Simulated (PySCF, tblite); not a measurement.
**C₃H₁₂BNS: geometry, infrared bands and NMR shifts**

Wanted: the infrared bands and NMR shifts of C₃H₁₂BNS (`C[NH2+][B@H-](C)SC`), by calculation.

Computed with tblite 0.8.0 and PySCF 2.14.0, with density-fitted response routines of our own, on a single molecule in the gas phase. Atoms count from 0, in the outputs and in this text.

## Step 1: The molecule as given

18 atoms, charge 0, multiplicity 1; geometry from: force field or distance geometry start.

Bonds of the start (Å): C0–N1 1.48, N1–B2 1.54, B2–C3 1.62, B2–S4 1.92, S4–C5 1.82, C0–H6 1.12, C0–H7 1.11, C0–H8 1.11, N1–H9 1.04, N1–H10 1.04, B2–H11 1.20, C3–H12 1.10, C3–H13 1.10, C3–H14 1.11, C5–H15 1.11, C5–H16 1.11, C5–H17 1.11.

## Step 2: Geometry optimisation with GFN2-xTB

Job settings and geometry (Å):

```
{"job": {"kind": "relax", "xc": "GFN2-xTB", "basis": "xTB"}, "charge": 0, "multiplicity": 1}
C      1.998000    -0.636500     0.908800
N      1.500200     0.103100    -0.273800
B     -0.029800     0.028700    -0.386600
C     -0.492100     0.535300    -1.857900
S     -0.855600     1.157400     0.930900
C     -2.296300     0.082500     1.227200
H      1.582300    -0.194400     1.844200
H      3.104100    -0.564100     0.961600
H      1.716500    -1.712500     0.849200
H      1.805900     1.095700    -0.188300
H      1.940200    -0.324800    -1.117400
H     -0.404700    -1.101700    -0.256500
H     -0.078100    -0.147700    -2.613100
H     -0.120500     1.559000    -2.033500
H     -1.601600     0.524500    -1.923900
H     -1.960900    -0.887300     1.663300
H     -2.960400     0.580700     1.965700
H     -2.855800    -0.091500     0.288400
```

Run with:

```
$ OMP_NUM_THREADS=1 python probes_run.py task.json out
```

One launch serves the whole session: the jobs run in the order shown.

What it wrote:

```text
step      E/eV     max force
  0    -542.57790    1.960
  1    -542.73046    0.897
  2    -542.79423    0.403
  3    -542.80985    0.371
  4    -542.83144    0.265
  5    -542.84109    0.232
  6    -542.84841    0.174
  7    -542.85382    0.184
  8    -542.85893    0.176
  9    -542.86277    0.158
 10    -542.86581    0.143
 11    -542.86850    0.171
 12    -542.87131    0.142
 13    -542.87427    0.173
 14    -542.87726    0.187
 15    -542.88030    0.169
 16    -542.88341    0.157
 17    -542.88620    0.143
 18    -542.88836    0.135
 19    -542.88998    0.111
 20    -542.89122    0.092
 21    -542.89225    0.082
 22    -542.89310    0.068
 23    -542.89377    0.073
 24    -542.89434    0.091
 25    -542.89484    0.090
 26    -542.89530    0.070
 27    -542.89578    0.055
 28    -542.89626    0.066
 29    -542.89674    0.077
 30    -542.89721    0.065
 31    -542.89760    0.045
 32    -542.89791    0.038
 33    -542.89817    0.044
 34    -542.89841    0.046
 35    -542.89862    0.034
 36    -542.89877    0.026
 37    -542.89886    0.029
 38    -542.89896    0.025
 39    -542.89910    0.028
 40    -542.89926    0.034
 41    -542.89943    0.031
 42    -542.89958    0.029
 43    -542.89976    0.035
 44    -542.89997    0.037
 45    -542.90017    0.037
 46    -542.90029    0.025
 47    -542.90037    0.022
 48    -542.90042    0.020
 49    -542.90047    0.019
 50    -542.90051    0.019
 51    -542.90055    0.015
 52    -542.90059    0.018
 53    -542.90063    0.018
 54    -542.90068    0.017
 55    -542.90073    0.019
 56    -542.90080    0.025
 57    -542.90086    0.025
 58    -542.90092    0.015
 59    -542.90097    0.015
 60    -542.90102    0.017
 61    -542.90108    0.021
 62    -542.90114    0.018
 63    -542.90118    0.017
 64    -542.90121    0.016
 65    -542.90124    0.017
 66    -542.90128    0.019
 67    -542.90132    0.015
 68    -542.90137    0.017
 69    -542.90141    0.018
 70    -542.90147    0.021
 71    -542.90153    0.021
 72    -542.90158    0.017
 73    -542.90161    0.012
 74    -542.90162    0.010
```

Along the way: (not every step is listed)

```csv
step,energy from step 0 (eV),largest force (eV/Å)
0,0.0000,1.9603
1,-0.1526,0.8972
2,-0.2163,0.4034
3,-0.2319,0.3714
4,-0.2535,0.2653
5,-0.2632,0.2320
6,-0.2705,0.1742
7,-0.2759,0.1841
8,-0.2810,0.1755
14,-0.2994,0.1871
20,-0.3133,0.0924
26,-0.3174,0.0701
32,-0.3200,0.0383
38,-0.3211,0.0253
44,-0.3221,0.0367
50,-0.3226,0.0191
56,-0.3229,0.0253
62,-0.3232,0.0179
68,-0.3235,0.0169
69,-0.3235,0.0185
70,-0.3236,0.0210
71,-0.3236,0.0213
72,-0.3237,0.0173
73,-0.3237,0.0116
74,-0.3237,0.0098
```

Close pairs (by a distance rule), those that changed most:

```csv
bond,before (Å),after (Å),change (Å)
N1–B2,1.536,1.634,+0.098
C5–H15,1.115,1.087,-0.028
C0–H8,1.114,1.088,-0.026
C0–H6,1.115,1.089,-0.026
C5–H16,1.111,1.086,-0.026
N1–H10,1.043,1.018,-0.025
N1–H9,1.042,1.018,-0.024
C3–H14,1.112,1.088,-0.024
```

The next job starts from the end point, and lists it.

## Step 3: Infrared spectrum with GFN2-xTB

Job settings and geometry (Å):

```
{"job": {"kind": "ir", "xc": "GFN2-xTB", "basis": "xTB"}, "charge": 0, "multiplicity": 1}
C      2.040845    -0.603894     0.928912
N      1.507535     0.041577    -0.271955
B     -0.109380    -0.092197    -0.466713
C     -0.450982     0.525831    -1.919111
S     -0.795853     0.987451     0.988560
C     -2.341832     0.104533     1.328320
H      1.489022    -0.222936     1.787079
H      3.104660    -0.402620     1.058301
H      1.879049    -1.677284     0.859017
H      1.681467     1.043730    -0.225017
H      1.957714    -0.321425    -1.109452
H     -0.407486    -1.229829    -0.306530
H      0.003296    -0.048961    -2.727712
H     -0.119291     1.558884    -2.022204
H     -1.522822     0.525114    -2.104380
H     -2.117818    -0.910691     1.645152
H     -2.858588     0.639709     2.118875
H     -2.948297     0.089326     0.427202
```

What it wrote:

```text
mode    cm-1     km/mol
  1     -11.8      9.47
  2      94.7      2.75
  3     115.3      1.46
  4     159.7      2.53
  5     177.3      7.42
  6     180.9      6.07
  7     231.6      2.62
  8     252.5      6.36
  9     324.3      7.75
 10     371.3      1.16
 11     542.6      1.68
 12     649.5     46.82
 13     729.1     25.41
 14     744.0      4.01
 15     858.6     26.07
 16     886.2     25.10
 17     948.3      0.98
 18     950.0     32.22
 19     956.6     19.02
 20     975.4     33.22
 21    1040.0     88.02
 22    1071.0     84.15
 23    1086.2     32.22
 24    1109.5    164.05
 25    1230.9     85.24
 26    1253.4      8.40
 27    1320.9      9.94
 28    1400.3     10.95
 29    1410.7      8.04
 30    1461.4      2.94
 31    1463.5      5.30
 32    1465.2      1.48
 33    1478.5     21.92
 34    1493.9     52.76
 35    1519.5      0.61
 36    1532.1      0.78
 37    2488.6    149.72
 38    2980.1    104.57
 39    3003.1     52.98
 40    3006.7     39.36
 41    3011.5     21.42
 42    3021.5     15.04
 43    3034.5      2.57
 44    3039.1     27.11
 45    3046.1     14.45
 46    3050.1      8.25
 47    3347.0      5.26
 48    3357.6      7.54
```

Which atoms move in the most intense modes:

```csv
cm⁻¹,km/mol,atoms
1040,88.0,"H11 44 %, H10 16 %, B2 13 %"
1071,84.2,"H11 22 %, H9 21 %, H7 15 %, C0 10 %"
1110,164.1,"H11 28 %, N1 19 %, B2 13 %, C0 12 %"
1231,85.2,"H10 31 %, H9 21 %, N1 18 %, H7 11 %"
1494,52.8,"H9 43 %, H10 42 %"
2489,149.7,H11 93 %
2980,104.6,H12 90 %
3003,53.0,H13 88 %
```

## Step 4: NMR shieldings: PBE0/pcSseg-1

Settings changed since step 3:

```diff
@@ -1,2 +1,2 @@
-{"job": {"kind": "ir", "xc": "GFN2-xTB", "basis": "xTB"}, "charge": 0, "multiplicity": 1}
+{"job": {"kind": "nmr", "xc": "PBE0", "basis": "pcSseg-1"}, "charge": 0, "multiplicity": 1}
 C      2.040845    -0.603894     0.928912
```

Method: GIAO PBE0/pcSseg-1 NMR shielding, non-relativistic, gas phase.

What it wrote:

```text
coarse grid: 14472 points
cycle   1  E = -598.8379122643  dE =  3.477e-01  |g| = 4.706e-01  |ddm| = 3.508e+00
cycle   2  E = -598.8407078245  dE = -2.796e-03  |g| = 4.878e-01  |ddm| = 1.145e+00
cycle   3  E = -598.9054374194  dE = -6.473e-02  |g| = 4.583e-02  |ddm| = 5.490e-01
cycle   4  E = -598.9058799422  dE = -4.425e-04  |g| = 2.120e-02  |ddm| = 8.486e-02
cycle   5  E = -598.9059853769  dE = -1.054e-04  |g| = 4.091e-03  |ddm| = 2.959e-02
cycle   6  E = -598.9059887881  dE = -3.411e-06  |g| = 1.335e-03  |ddm| = 4.748e-03
final grid: 132040 points
cycle   7  E = -598.9391157298  dE = -4.273e-05  |g| = 1.066e-02  |ddm| = 3.104e-02
cycle   8  E = -598.9391026835  dE =  1.305e-05  |g| = 1.296e-02  |ddm| = 2.141e-02
cycle   9  E = -598.9391441623  dE = -4.148e-05  |g| = 7.431e-04  |ddm| = 1.247e-02
cycle  10  E = -598.9391442831  dE = -1.208e-07  |g| = 2.033e-04  |ddm| = 8.463e-04
cycle  11  E = -598.9391442910  dE = -7.840e-09  |g| = 5.554e-05  |ddm| = 1.628e-04
cycle  12  E = -598.9391442917  dE = -7.510e-10  |g| = 1.779e-05  |ddm| = 9.478e-05
converged SCF energy = -598.9391442917

GIAO shielding tensors (ppm)
atom      isotropic    diamagn.    paramagn.     s11        s22        s33       span
  0 C      154.779     244.905     -90.125    133.173    143.042    188.123     54.950
  1 N      204.313     321.056    -116.743    192.177    206.069    214.694     22.517
  2 B      106.852     189.135     -82.283     94.620    108.608    117.329     22.708
  3 C      178.755     250.954     -72.200    167.447    178.831    189.986     22.539
  4 S      680.109    1060.910    -380.801    555.984    672.676    811.667    255.683
  5 C      169.483     249.949     -80.466    154.398    166.434    187.617     33.219
  6 H       27.247      29.366      -2.119     20.711     30.231     30.799     10.088
  7 H       29.408      27.085       2.323     24.344     26.858     37.023     12.679
  8 H       29.265      29.072       0.193     25.115     27.076     35.605     10.491
  9 H       29.450      33.313      -3.863     24.700     27.124     36.525     11.825
 10 H       28.971      32.002      -3.031     21.157     27.264     38.491     17.335
 11 H       29.099      33.086      -3.987     27.480     29.177     30.641      3.161
 12 H       31.959      31.694       0.265     27.490     29.076     39.312     11.822
 13 H       32.090      32.106      -0.017     28.991     30.107     37.171      8.180
 14 H       31.089      31.452      -0.363     26.447     29.582     37.238     10.790
 15 H       29.642      30.891      -1.250     23.679     27.918     37.329     13.650
 16 H       29.816      29.406       0.410     24.165     26.907     38.375     14.210
 17 H       29.676      30.709      -1.033     23.292     28.208     37.527     14.235
```

Run time: 39 s. Hardware: 1 thread of Arm Neoverse N1, shared host; peak memory 0.76 GiB.

Shifts follow as δ = σ(reference) − σ, with reference shieldings (ppm) from runs at the same level and on the same kind of geometry: 1H TMS 31.72, 13C TMS 186.9, 15N NH3 267.7, 11B BF3·OEt2 100.1, 33S CS2 504. The references are single molecules in the gas phase, so shifts against H2O, NH3, PH3, H3PO4 or CFCl3 are not on the usual liquid scales and can be off by tens of ppm. Atoms listed in one row are averaged.

```csv
atoms,environment,σ (ppm),δ (ppm),δ scaled to CDCl3
C0,methyl carbon bonded to N,154.8,32.1,29.5
C5,methyl carbon bonded to S,169.5,17.4,10.7
C3,methyl carbon bonded to B,178.8,8.2,6.1
"H6, H7, H8",hydrogen on a methyl carbon bonded to N,28.64,3.08,3.01
H10,hydrogen on a donor nitrogen of a Lewis adduct,28.97,2.75,–
H11,"hydrogen on a boron bonded to C, N, S",29.10,2.62,–
H9,hydrogen on a donor nitrogen of a Lewis adduct,29.45,2.27,–
"H15, H16, H17",hydrogen on a methyl carbon bonded to S,29.71,2.01,2.00
"H12, H13, H14",hydrogen on a methyl carbon bonded to B,31.71,0.00,0.11
N1,donor nitrogen of a Lewis adduct,204.3,63.4,–
B2,"boron bonded to C, N, S, H",106.9,-6.8,–
S4,"sulfur bonded to C, B",680,-176,–
```

The scaled column applies a straight-line fit of computed shieldings to shifts measured in CDCl3, with any fitted terms for Cl, Br or S neighbours (root-mean-square error 0.16 ppm for H, 1.9 ppm for C).

Charges from the same density, by scheme (e):

```csv
atoms,Mulliken,IAO,Hirshfeld,ESP fit
C0,-0.13,-0.32,-0.05,-0.07
N1,-0.43,-0.28,-0.04,-0.51
B2,0.11,-0.10,0.02,0.62
C3,-0.47,-0.56,-0.22,-0.98
S4,-0.34,-0.14,-0.14,-0.47
C5,-0.36,-0.48,-0.12,-0.27
```

Mayer bond orders: C0–N1 0.94, N1–B2 0.57, B2–C3 1.01, B2–S4 0.92, S4–C5 1.01.

## Step 5: Outcome

| quantity | value |
| --- | --- |
| strongest single infrared mode (GFN2-xTB) | 1110 cm⁻¹, 164 km/mol |
| zero-point energy (GFN2-xTB) | 97.0 kcal/mol |
| 13C shifts against TMS (PBE0/pcSseg-1) | 32.1, 17.4, 8.2 ppm |
| 1H shifts against TMS (PBE0/pcSseg-1, means over atoms taken as alike) | 3.08, 2.75, 2.62, 2.27, 2.01, 0.00 ppm |
| 15N shifts against NH3 (PBE0/pcSseg-1) | 63.4 ppm |
| 11B shifts against BF3·OEt2 (PBE0/pcSseg-1) | -6.8 ppm |
| 33S shifts against CS2 (PBE0/pcSseg-1) | -176 ppm |

**Reading.** Relaxing lowered the energy by 0.324 eV in 74 steps; the close pair that moved most is N1–B2, from 1.536 to 1.634 Å. The lowest mode is slightly imaginary (12i cm⁻¹), a soft motion within the noise of the Hessian, so the minimum is not strictly shown. The strongest single mode, at 1110 cm⁻¹, is carried by H11, N1, B2, C0. Unscaled tight-binding wavenumbers are off by several per cent, some by more. Its intensities can rank the bands wrongly. C0 (methyl carbon bonded to N) lies farthest downfield among carbon, at 32.1 ppm; pulled downfield by the heteroatom. At PBE0/pcSseg-1: The widest tensor belongs to S4: span 256 ppm, with a paramagnetic part of -381 ppm.
